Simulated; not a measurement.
# CsNb3: a trial structure relaxed

Where does CsNb3 go from the start given, Cu3Au (L1_2) type (Pm-3m, No. 221)?

Computed with an electronic-structure code (DFT PBE, scalar-relativistic, plane waves, PAW, unless a step's input says otherwise).

1 further run of the same task is left out (it didn't finish).

## Step 1: The structure to begin with

Symmetry: Pm-3m, No. 221, cubic system. Conventional cell: a = 4.497 Å, b = 4.497 Å, c = 4.497 Å, α = 90.00°, β = 90.00°, γ = 90.00°. Cs (site symmetry m-3m) is surrounded by 12 Nb at 3.18 Å. Nb (site symmetry 4/mmm) is surrounded by 4 Cs at 3.18 Å and 8 Nb at 3.18 Å.

Coordinates:

```
Cs Nb
1.0
     4.49692    0.00000    0.00000
     0.00000    4.49692    0.00000
     0.00000    0.00000    4.49692
Cs Nb
1 3
Direct
  0.00000 0.00000 0.00000
  0.00000 0.50000 0.50000
  0.50000 0.00000 0.50000
  0.50000 0.50000 0.00000
```

## Step 2: Quick check of gap, pressure and forces

input.yaml

```yaml
crystal:
  lattice:
    - [4.4969225515, 0.0, 0.0]
    - [0.0, 4.4969225515, 0.0]
    - [0.0, 0.0, 4.4969225515]
  atoms:
    - { symbol: Cs, position: [0.0, 0.0, 0.0] }
    - { symbol: Nb, position: [0.0, 0.5, 0.5] }
    - { symbol: Nb, position: [0.5, 0.0, 0.5] }
    - { symbol: Nb, position: [0.5, 0.5, 0.0] }
basis:
  ecutwfc: 420
kpoints:
  mp_grid: { grid: [4, 4, 4] }
hamiltonian:
  xc: pbe
scf:
  occupations: { method: gaussian, width: 0.1 }
  lower_state_search: "off"
output:
  forces: true
  stress: true
  eigenvalues: true
```

Launch:

```bash
$ dft run input.yaml --threads 1 --pin off --max-ram 2560MiB --backend cpu --events-out ev --progress --plain --runs-dir out
```

Output, shortened:

```text
Warning: RAYON_NUM_THREADS=1 ignored (pool sized by the plan → 1); use --threads N
[...]
Pseudopotentials: kind: paw
Pseudopotential: Cs, paw, valence charge 9, recommended cutoff 420 eV (normal), Cs.paw
Pseudopotential: Nb, paw, valence charge 13, recommended cutoff 420 eV (normal), Nb.paw
Functional definition: PBE
[...]
Crystal: 4 atoms, lattice volume = 90.938 Å³
Basis set: ecut = 420 eV, 1791 PW (Γ), exchange–correlation on 64×64×64 points (8 copies of the dense FFT grid, shifted against one another)
Bands: 29, of which v1, the nominal top of the filled ones, is band 24 counted from 1 (23 counted from 0)
Symmetry: 48 space group operations
Space group: Pm-3m (ITA 221), of the structure as read, at distance tolerance 4.5e-5 Å
k-points: 10 of 64
[...]
SCF iter   1: F=—  HF=-19320.706668 eV  |F-HF|=—  |Δ(HF+E_count)|=         —  Δρ=7.65e-3  dr2=8.79e-2  ethr=1.77e-3  ⟨swp⟩=5.1  Hψ=1179  notcnv=0
[...]
SCF iter   6: F=-19320.689420 eV  HF=-19320.689420 eV  |F-HF|=2.15e-9  |Δ(HF+E_count)|=   1.02e-7  Δρ=6.62e-6  dr2=3.75e-8  ethr=2.08e-10  ⟨swp⟩=5.6  Hψ=1168  notcnv=0
[...]
SCF converged after 6 iterations
Free energy (F): -19320.689420 eV
[...]
E sigma→0 (E₀):  -19320.681618 eV
Entropy (-TS):   -0.015604 eV (-3.901 meV/atom)
Fermi energy:    14.856743 eV
[...]
--- Forces (eV/Å), atoms counted from 1 ---
  atom   1  Cs    -0.00000000     0.00000000    -0.00000000
  atom   2  Nb     0.00000000     0.00000000    -0.00000000
  atom   3  Nb     0.00000000    -0.00000000    -0.00000000
  atom   4  Nb     0.00000000     0.00000000     0.00000000
[...]
--- Stress (GPa, compression-positive) ---
       -5.569939      -0.000000       0.000000
        0.000000      -5.569939       0.000000
        0.000000       0.000000      -5.569939
  P = ⅓ Tr σ = -5.5699 GPa (-55.699 kbar)
--- Band table (eV; the first three rows and the last of 10) ---
[...]
```

Run time: 2.8 s. Hardware: 1 thread of Arm Neoverse N1, shared host; peak memory 0.33 GiB.

Read-out: pressure -5.6 GPa, largest force 0.00 eV/Å, gap on this mesh none (metal). With stress or forces this large, a rough relaxation on a coarse mesh goes ahead of the careful one.

## Step 3: A loose first relaxation

Edit input.yaml of step 2 so:

```diff
@@ -23 +23,6 @@
   eigenvalues: true
+relax:
+  adjacent_minimum: "off"
+  f_tol: 0.04
+  max_steps: 70
+  cell: { stress_tol: 0.4 }
```

Launch:

```bash
$ dft run input.yaml --threads 1 --pin off --max-ram 2560MiB --backend cpu --events-out ev --progress --plain --runs-dir out
```

Output:

```text
Warning: RAYON_NUM_THREADS=1 ignored (pool sized by the plan → 1); use --threads N
Engine: dft, aarch64-unknown-linux-gnu
[... 4 set-up lines as earlier in the session ...]
  parameter kappa = 0.804
  parameter beta = 0.06672455060314922
  exchange = pbe_x(kappa = kappa, mu = beta*pi^2/3)
  correlation = pbe_c(beta = beta)
Crystal: 4 atoms, lattice volume = 90.938 Å³
Basis set: ecut = 420 eV, 1791 PW (Γ), exchange–correlation on 64×64×64 points (8 copies of the dense FFT grid, shifted against one another)
Bands: 29, of which v1, the nominal top of the filled ones, is band 24 counted from 1 (23 counted from 0)
[... 2 set-up lines as earlier in the session ...]
k-points: 10 of 64
Non-local potential: Cs, projectors of the file, l = 0: 3, l = 1: 2, l = 2: 2, l = 3: 2
Non-local potential: Nb, projectors of the file, l = 0: 3, l = 1: 2, l = 2: 2, l = 3: 1
PAW form: soft (Blöchl's): semilocal exchange-correlation on the pseudo side does not see the compensation charge
PAW one-centre angular grid: Cs, 194 points (default); XC on 64 Gauss nodes
PAW one-centre angular grid: Nb, 590 points (default); XC on 64 Gauss nodes
Initial density: superposition of atomic densities (neutral atoms: chi_scale 0, normalization atom), corrected by the library's trained network
Initial wavefunctions: pseudopotential atomic-orbital guess
Functional: x = pbe(κ = 0.804, μ = 0.2195149727645171), c = pbe(β = 0.06672455060314922)
SCF iter   1: F=—  HF=-19320.706668 eV  |F-HF|=—  |Δ(HF+E_count)|=         —  Δρ=7.65e-3  dr2=8.79e-2  ethr=1.77e-3  ⟨swp⟩=5.1  Hψ=1179  notcnv=0
preconditioner: auto → Resta (q_TF=auto, 2.453 Å⁻¹)  ε∞=16.3  [insulator: Δε(μ)=0.135 eV  Ē_g=4.669 eV  σ=0.100 eV  W_gap=0.57  n_scr=26 (ndim 8)  ℏωp=18.3 eV  f_vac=0.000  D(μ)=2.25/eV (n_scr^D=18)  ε∞_Penn≈16.3]
SCF iter   2: F=—  HF=-19320.693650 eV  |F-HF|=—  |Δ(HF+E_count)|=   1.30e-2  Δρ=4.03e-3  dr2=2.64e-2  ethr=1.83e-4  ⟨swp⟩=1.1  Hψ=371  notcnv=0
SCF iter   3: F=—  HF=-19320.689452 eV  |F-HF|=—  |Δ(HF+E_count)|=   4.20e-3  Δρ=7.02e-4  dr2=3.92e-4  ethr=5.50e-5  ⟨swp⟩=2.0  Hψ=364  notcnv=0
SCF iter   4: F=—  HF=-19320.689431 eV  |F-HF|=—  |Δ(HF+E_count)|=   2.10e-5  Δρ=1.40e-4  dr2=3.44e-5  ethr=8.16e-7  ⟨swp⟩=3.0  Hψ=565  notcnv=0
SCF iter   5: F=—  HF=-19320.689420 eV  |F-HF|=—  |Δ(HF+E_count)|=   1.10e-5  Δρ=3.27e-5  dr2=1.02e-6  ethr=7.16e-8  ⟨swp⟩=2.0  Hψ=370  notcnv=0
SCF iter   6: F=-19320.689420 eV  HF=-19320.689420 eV  |F-HF|=2.15e-9  |Δ(HF+E_count)|=   1.02e-7  Δρ=6.62e-6  dr2=3.75e-8  ethr=2.08e-10  ⟨swp⟩=5.6  Hψ=1168  notcnv=0
SCF 1 converged in 6 iterations: F = -19320.689420 eV  dr2 = 3.75e-8
relax step   1: F+E_penalty+E_count = -19320.68941971 eV  Δ(F+E_penalty+E_count) = +0.000e0 eV  max|allowed force component| = 2.442e-29 eV/Å  Δτ_max = 0.0000 Å  P = -5.570 GPa  Ω = 90.938 Å³  (6 SCF iters, dr2 threshold 1.00e-7 eV, accepted)
Crystal: 4 atoms, lattice volume = 79.225 Å³
Basis set: ecut = 420 eV, 1551 PW (Γ), exchange–correlation on 64×64×64 points (8 copies of the dense FFT grid, shifted against one another)
Initial density: handed on by an earlier stage of this run
Initial wavefunctions: those handed on with the density
iter 1 solved again at ethr=1.75e-4 eV; its pass at ethr=3.10e-3 eV (dr2=8.42e-2 eV) is discarded
SCF iter   1: F=—  HF=-19320.703973 eV  |F-HF|=—  |Δ(HF+E_count)|=         —  Δρ=8.26e-3  dr2=8.27e-2  ethr=1.75e-4  ⟨swp⟩=1.0  Hψ=1497  notcnv=0
preconditioner: auto → Resta (q_TF=auto, 2.510 Å⁻¹)  ε∞=16.0  [insulator: Δε(μ)=0.278 eV  Ē_g=5.060 eV  σ=0.100 eV  W_gap=0.62  n_scr=18 (ndim 8)  ℏωp=19.6 eV  f_vac=0.000  D(μ)=2.19/eV (n_scr^D=18)  ε∞_Penn≈16.0]
SCF iter   2: F=—  HF=-19320.689132 eV  |F-HF|=—  |Δ(HF+E_count)|=   1.48e-2  Δρ=4.89e-3  dr2=2.96e-2  ethr=1.72e-4  ⟨swp⟩=1.4  Hψ=299  notcnv=0
SCF iter   3: F=—  HF=-19320.680111 eV  |F-HF|=—  |Δ(HF+E_count)|=   9.02e-3  Δρ=6.20e-4  dr2=2.14e-4  ethr=6.16e-5  ⟨swp⟩=2.0  Hψ=409  notcnv=0
SCF iter   4: F=—  HF=-19320.680081 eV  |F-HF|=—  |Δ(HF+E_count)|=   2.92e-5  Δρ=8.23e-5  dr2=4.43e-6  ethr=4.46e-7  ⟨swp⟩=2.1  Hψ=438  notcnv=0
iter 5 did not close the SCF: its close was put off for the readings that it lacked (scf_convergence_deferred on its scf_iter line)
SCF iter   5: F=-19320.680082 eV  HF=-19320.680082 eV  |F-HF|=1.00e-7  |Δ(HF+E_count)|=   1.03e-6  Δρ=2.10e-5  dr2=3.24e-7  ethr=9.22e-9  ⟨swp⟩=2.0  Hψ=417  notcnv=0
SCF iter   6: F=-19320.680082 eV  HF=-19320.680082 eV  |F-HF|=2.16e-9  |Δ(HF+E_count)|=   2.21e-8  Δρ=3.42e-6  dr2=7.76e-9  ethr=6.76e-10  ⟨swp⟩=2.7  Hψ=1047  notcnv=0
SCF 2 converged in 6 iterations: F = -19320.680082 eV  dr2 = 7.76e-9
relax step   2: F+E_penalty+E_count = -19320.68008237 eV  Δ(F+E_penalty+E_count) = +9.337e-3 eV  max|allowed force component| = 6.607e-30 eV/Å  Δτ_max = 0.0000 Å  P = +7.635 GPa  Ω = 79.225 Å³  energy of the carried Pulay correction = +1.215e-3 eV  (6 SCF iters, dr2 threshold 4.00e-7 eV, rejected (line search))
Crystal: 4 atoms, lattice volume = 85.600 Å³
Basis set: ecut = 420 eV, 1743 PW (Γ), exchange–correlation on 64×64×64 points (8 copies of the dense FFT grid, shifted against one another)
iter 1 solved again at ethr=6.86e-5 eV; its pass at ethr=3.10e-3 eV (dr2=3.29e-2 eV) is discarded
SCF iter   1: F=—  HF=-19320.811686 eV  |F-HF|=—  |Δ(HF+E_count)|=         —  Δρ=4.80e-3  dr2=3.38e-2  ethr=6.86e-5  ⟨swp⟩=2.0  Hψ=1462  notcnv=0
preconditioner: auto → Resta (q_TF=auto, 2.478 Å⁻¹)  ε∞=15.9  [insulator: Δε(μ)=0.206 eV  Ē_g=4.880 eV  σ=0.100 eV  W_gap=0.59  n_scr=26 (ndim 8)  ℏωp=18.8 eV  f_vac=0.000  D(μ)=2.20/eV (n_scr^D=18)  ε∞_Penn≈15.9]
SCF iter   2: F=—  HF=-19320.805552 eV  |F-HF|=—  |Δ(HF+E_count)|=   6.13e-3  Δρ=2.83e-3  dr2=1.20e-2  ethr=6.86e-5  ⟨swp⟩=1.5  Hψ=301  notcnv=0
SCF iter   3: F=—  HF=-19320.802004 eV  |F-HF|=—  |Δ(HF+E_count)|=   3.55e-3  Δρ=4.01e-4  dr2=1.05e-4  ethr=2.50e-5  ⟨swp⟩=2.0  Hψ=404  notcnv=0
SCF iter   4: F=—  HF=-19320.801991 eV  |F-HF|=—  |Δ(HF+E_count)|=   1.31e-5  Δρ=6.38e-5  dr2=4.46e-6  ethr=2.18e-7  ⟨swp⟩=2.0  Hψ=412  notcnv=0
SCF iter   5: F=—  HF=-19320.801982 eV  |F-HF|=—  |Δ(HF+E_count)|=   9.27e-6  Δρ=1.82e-5  dr2=3.22e-7  ethr=9.28e-9  ⟨swp⟩=2.0  Hψ=410  notcnv=0
SCF iter   6: F=—  HF=-19320.801982 eV  |F-HF|=—  |Δ(HF+E_count)|=   4.57e-8  Δρ=2.76e-6  dr2=6.38e-9  ethr=6.71e-10  ⟨swp⟩=2.0  Hψ=406  notcnv=0
SCF iter   7: F=-19320.801982 eV  HF=-19320.801982 eV  |F-HF|=4.73e-11  |Δ(HF+E_count)|=  5.24e-10  Δρ=5.65e-7  dr2=2.47e-10  ethr=5.33e-12  ⟨swp⟩=4.1  Hψ=948  notcnv=0
SCF 3 converged in 7 iterations: F = -19320.801982 eV  dr2 = 2.47e-10
relax step   3: F+E_penalty+E_count = -19320.80198198 eV  Δ(F+E_penalty+E_count) = -1.126e-1 eV  max|allowed force component| = 8.908e-30 eV/Å  Δτ_max = 0.0000 Å  P = -0.856 GPa  Ω = 85.600 Å³  energy of the carried Pulay correction = +5.336e-4 eV  (7 SCF iters, accepted)
Crystal: 4 atoms, lattice volume = 84.842 Å³
Basis set: ecut = 420 eV, 1647 PW (Γ), exchange–correlation on 64×64×64 points (8 copies of the dense FFT grid, shifted against one another)
iter 1 solved again at ethr=7.27e-7 eV; its pass at ethr=3.10e-3 eV (dr2=3.49e-4 eV) is discarded
SCF iter   1: F=—  HF=-19320.804298 eV  |F-HF|=—  |Δ(HF+E_count)|=         —  Δρ=5.41e-4  dr2=3.98e-4  ethr=7.27e-7  ⟨swp⟩=2.0  Hψ=1413  notcnv=0
preconditioner: auto → Resta (q_TF=auto, 2.481 Å⁻¹)  ε∞=16.1  [insulator: Δε(μ)=0.212 eV  Ē_g=4.870 eV  σ=0.100 eV  W_gap=0.63  n_scr=26 (ndim 8)  ℏωp=18.9 eV  f_vac=0.000  D(μ)=2.30/eV (n_scr^D=18)  ε∞_Penn≈16.1]
SCF iter   2: F=—  HF=-19320.804217 eV  |F-HF|=—  |Δ(HF+E_count)|=   8.10e-5  Δρ=3.19e-4  dr2=1.40e-4  ethr=7.27e-7  ⟨swp⟩=1.5  Hψ=312  notcnv=0
SCF iter   3: F=—  HF=-19320.804175 eV  |F-HF|=—  |Δ(HF+E_count)|=   4.21e-5  Δρ=4.19e-5  dr2=1.22e-6  ethr=2.93e-7  ⟨swp⟩=2.0  Hψ=403  notcnv=0
iter 4 did not close the SCF: its close was put off for the readings that it lacked (scf_convergence_deferred on its scf_iter line)
SCF iter   4: F=-19320.804175 eV  HF=-19320.804175 eV  |F-HF|=4.10e-9  |Δ(HF+E_count)|=   1.78e-7  Δρ=6.56e-6  dr2=2.35e-8  ethr=2.54e-9  ⟨swp⟩=2.0  Hψ=410  notcnv=0
iter 5 did not close the SCF: its close was put off for the readings that it lacked (scf_convergence_deferred on its scf_iter line)
SCF iter   5: F=-19320.804175 eV  HF=-19320.804175 eV  |F-HF|=7.64e-11  |Δ(HF+E_count)|=   5.69e-9  Δρ=1.26e-6  dr2=1.21e-9  ethr=4.90e-11  ⟨swp⟩=2.1  Hψ=405  notcnv=0
SCF iter   6: F=-19320.804175 eV  HF=-19320.804175 eV  |F-HF|=1.09e-11  |Δ(HF+E_count)|=  1.09e-11  Δρ=2.07e-7  dr2=2.82e-11  ethr=2.52e-12  ⟨swp⟩=1.0  Hψ=697  notcnv=0
SCF 4 converged in 6 iterations: F = -19320.804175 eV  dr2 = 2.82e-11
relax step   4: F+E_penalty+E_count = -19320.80417516 eV  Δ(F+E_penalty+E_count) = -2.193e-3 eV  max|allowed force component| = 5.022e-29 eV/Å  Δτ_max = 0.0000 Å  P = -0.031 GPa  Ω = 84.842 Å³  energy of the carried Pulay correction = +6.120e-4 eV  (6 SCF iters, dr2 threshold 4.00e-7 eV, accepted)
Basis set: ecut = 420 eV, 1647 PW (Γ), exchange–correlation on 60×60×60 points (8 copies of the dense FFT grid, shifted against one another)
Initial wavefunctions: pseudopotential atomic-orbital guess (no wavefunctions were taken with the density)
iter 1 solved again at ethr=9.07e-8 eV; its pass at ethr=3.10e-3 eV (dr2=4.35e-5 eV) is discarded
SCF iter   1: F=—  HF=-19320.803493 eV  |F-HF|=—  |Δ(HF+E_count)|=         —  Δρ=8.43e-5  dr2=7.74e-7  ethr=9.07e-8  ⟨swp⟩=3.0  Hψ=1922  notcnv=0
preconditioner: auto → Resta (q_TF=auto, 2.481 Å⁻¹)  ε∞=16.1  [insulator: Δε(μ)=0.213 eV  Ē_g=4.874 eV  σ=0.100 eV  W_gap=0.63  n_scr=26 (ndim 8)  ℏωp=18.9 eV  f_vac=0.000  D(μ)=2.29/eV (n_scr^D=18)  ε∞_Penn≈16.1]
SCF iter   2: F=—  HF=-19320.803573 eV  |F-HF|=—  |Δ(HF+E_count)|=   7.98e-5  Δρ=4.39e-5  dr2=1.99e-7  ethr=1.61e-9  ⟨swp⟩=2.1  Hψ=429  notcnv=0
iter 3 did not close the SCF: its close was put off for the readings that it lacked (scf_convergence_deferred on its scf_iter line)
SCF iter   3: F=-19320.803573 eV  HF=-19320.803573 eV  |F-HF|=9.42e-10  |Δ(HF+E_count)|=   2.25e-7  Δρ=2.06e-6  dr2=7.48e-10  ethr=4.15e-10  ⟨swp⟩=2.0  Hψ=504  notcnv=0
iter 4 did not close the SCF: its close was put off for the readings that it lacked (scf_convergence_deferred on its scf_iter line)
SCF iter   4: F=-19320.803573 eV  HF=-19320.803573 eV  |F-HF|=1.46e-11  |Δ(HF+E_count)|=   1.11e-9  Δρ=4.48e-7  dr2=7.53e-11  ethr=1.56e-12  ⟨swp⟩=2.1  Hψ=393  notcnv=0
iter 5 did not close the SCF: its close was put off for the readings that it lacked (scf_convergence_deferred on its scf_iter line)
SCF iter   5: F=-19320.803573 eV  HF=-19320.803573 eV  |F-HF|=3.64e-12  |Δ(HF+E_count)|=  1.46e-11  Δρ=4.07e-8  dr2=8.27e-13  ethr=1.00e-12  ⟨swp⟩=1.0  Hψ=290  notcnv=0
SCF iter   6: F=-19320.803573 eV  HF=-19320.803573 eV  |F-HF|=7.28e-12  |Δ(HF+E_count)|=  7.28e-12  Δρ=6.20e-9  dr2=4.86e-14  ethr=1.00e-12  ⟨swp⟩=1.0  Hψ=620  notcnv=0
SCF 5 converged in 6 iterations: F = -19320.803573 eV  dr2 = 4.86e-14
relax step   5: F+E_penalty+E_count = -19320.80357297 eV  Δ(F+E_penalty+E_count) = +6.022e-4 eV  max|allowed force component| = 9.677e-29 eV/Å  Δτ_max = 0.0000 Å  P = -0.031 GPa  Ω = 84.842 Å³  stress off target by 3.12e-2 GPa  SCF on the basis re-selected at this cell (its energy is not comparable with the rows above)  (6 SCF iters)
basis re-selected at this cell: Δ(F+E_penalty+E_count) = +6.022e-4 eV, ΔP = -0.001 GPa vs the last step (what re-selecting the basis moved, of the pressure what is left beyond the Pulay correction that the steps carried, after the strain that the cell walked since its last selection, with what the two solves' SCF thresholds leave and, on support functions, any second-order correction that the steps lacked; it is no measure of the basis error at this ecutwfc). The dense FFT grid was sized anew with the basis: this SCF ran on 30×30×30 points, the steps before it on 32×32×32, so part of this shift can come from that change (see relax.cell in the input reference). This SCF's stress stands 3.12e-2 GPa from its target on what of the cell is left free (relax.cell.stress_tol is 4.00e-1 GPa) and its largest allowed force component is 9.68e-29 eV/Å (relax.f_tol is 4.00e-2 eV/Å): within both
SCF converged after 6 iterations
Free energy (F): -19320.803573 eV
Harris-Foulkes:  -19320.803573 eV  (|F-HF|=7.28e-12)
Internal energy: -19320.792134 eV  (E = F + TS)
E sigma→0 (E₀):  -19320.797853 eV
Entropy (-TS):   -0.011439 eV (-2.860 meV/atom)
Fermi energy:    16.166570 eV
--- Per-component energies (eV) ---
  E_band       = -254.027714
  E_kinetic    = 1326.123955
  E_local      = -2499.053019  (includes V_loc(G=0)·N_el)
  E_nonlocal   = 395.283178
  E_hartree    = 816.112487
  E_xc         = -699.571177
  E_vxc        = -764.192777  (∫ρ·V_xc dr)
  E_paw        = -14288.220829  (= ΣΔE_a)
  E_vpaw       = -344.414050  (= ΣTr[D̂ρ^β])
  E_aug_tail   = 0.000022  (compensation charges beyond the density's cutoff)
  E_ewald      = -4371.466751
  E_smearing   = -0.011439  (= −TS)
  E_closure    = -0.000000  (closes the sum)
  Σ components = -19320.803573   (vs F -19320.803573, Δ=0.00e0)
--- Forces (eV/Å), atoms counted from 1 ---
  atom   1  Cs    -0.00000000     0.00000000    -0.00000000
  atom   2  Nb     0.00000000     0.00000000     0.00000000
  atom   3  Nb    -0.00000000     0.00000000     0.00000000
  atom   4  Nb     0.00000000     0.00000000     0.00000000
  max |Σ_I F_I| component: 1.05e-28 eV/Å
--- Stress (GPa, compression-positive) ---
       -0.031214       0.000000       0.000000
        0.000000      -0.031214       0.000000
        0.000000       0.000000      -0.031214
  P = ⅓ Tr σ = -0.0312 GPa (-0.312 kbar)
--- Band table (eV; the first three rows and the last of 10) ---
  k-point 0: bands = ["-39.0837", "-38.9649", "-38.9649", "-15.3828", "-15.3828", "-15.3828", "-15.0851", "-15.0851", "-15.0851", "-14.8079", "-14.8079", "-14.8079", "-6.6061", "6.4984", "6.4984", "6.4984", "11.1488", "12.3255", "12.3255", "13.1371", "13.1371", "13.1371", "13.5547", "16.3902", "16.3902", "16.3902", "18.4803", "18.4803", "19.4913"]
  k-point 1: bands = ["-39.0685", "-38.9800", "-38.9648", "-15.3378", "-15.3378", "-15.3220", "-15.1022", "-15.1022", "-15.0909", "-14.8927", "-14.8373", "-14.8373", "-6.5365", "5.8293", "6.3622", "6.3622", "11.8793", "12.9087", "13.1612", "13.4325", "13.8223", "13.8223", "14.3227", "15.7929", "16.8671", "16.8671", "17.7828", "17.8425", "17.8425"]
  k-point 2: bands = ["-39.0440", "-39.0045", "-38.9646", "-15.2731", "-15.2731", "-15.2191", "-15.1387", "-15.1387", "-15.0968", "-15.0193", "-14.8671", "-14.8671", "-6.4657", "5.3013", "6.2360", "6.2360", "12.8712", "13.8050", "13.9485", "14.1585", "14.7196", "15.0091", "15.2323", "15.2323", "15.8822", "15.8822", "16.7712", "16.9679", "17.6302"]
  k-point 9: bands = ["-39.0037", "-39.0037", "-39.0037", "-15.4793", "-15.3932", "-15.3932", "-15.3932", "-14.8980", "-14.8980", "-14.8980", "-14.7766", "-14.7766", "-6.4936", "6.0696", "6.0696", "6.0696", "12.4390", "12.4390", "12.4390", "14.5760", "15.4642", "15.4642", "15.4642", "16.3471", "16.3471", "16.3471", "16.6303", "16.9072", "16.9072"]
--- Relaxed structure (4 steps of the walk, 3 accepted, 1 SCFs on fresh bases) ---
  F+E_penalty+E_count = -19320.80357297 eV   max|allowed force component| = 9.677e-29 eV/Å   (the final SCF, on the basis selected at the relaxed cell)
  cell:  # Å, volume = 84.8420 Å³
    - [4.394104040611204, -4.032415821060775e-34, 3.2098832406453932e-34]
    - [1.651083691906974e-33, 4.394104040611204, 1.2839532962581572e-34]
    - [3.2098832406453932e-34, 1.2839532962581572e-34, 4.394104040611204]
  atoms:
    - { symbol: Cs, position: [-8.500374217554625e-47, -2.272176401828444e-47, -1.2172373581223808e-48] }
    - { symbol: Nb, position: [5.88008236220283e-48, 0.49999999999999994, 0.49999999999999994] }
    - { symbol: Nb, position: [0.49999999999999994, 6.893060187327773e-48, 0.49999999999999994] }
    - { symbol: Nb, position: [0.49999999999999994, 0.49999999999999994, 4.0626023593401374e-49] }
```

Run time: 15 s. Hardware: 1 thread of Arm Neoverse N1, shared host; peak memory 0.34 GiB.

Relaxation path:

```
step  E - E(step 1) (eV/cell)  largest force component (eV/Å)  pressure (GPa)  volume (Å³)
   1                   0.0000                          0.0000           -5.57        90.94
   2                   0.0093                          0.0000            7.63        79.23
   3                  -0.1126                          0.0000           -0.86        85.60
   4                  -0.1148                          0.0000           -0.03        84.84
   5                  -0.1142                          0.0000           -0.03        84.84
```

Step 1 is the start. Step 5 repeats the geometry before it on a plane-wave basis chosen anew for that cell, so its energy need not be comparable with the rows above. Step 2 was tried and not accepted.

|  | before | after | change |
| --- | --- | --- | --- |
| a (Å) | 4.497 | 4.394 | -2.3 % |
| b (Å) | 4.497 | 4.394 | -2.3 % |
| c (Å) | 4.497 | 4.394 | -2.3 % |
| volume (Å³/atom) | 22.73 | 21.21 | -6.7 % |
| shortest distance (Å) | 3.180 | 3.107 | -2.3 % |
| space group (0.01 Å) | Pm-3m | Pm-3m | same |

Forces and stress were held to the start's 48 operations: a distortion of lower symmetry was not tested.

[end of part 1 of 2]
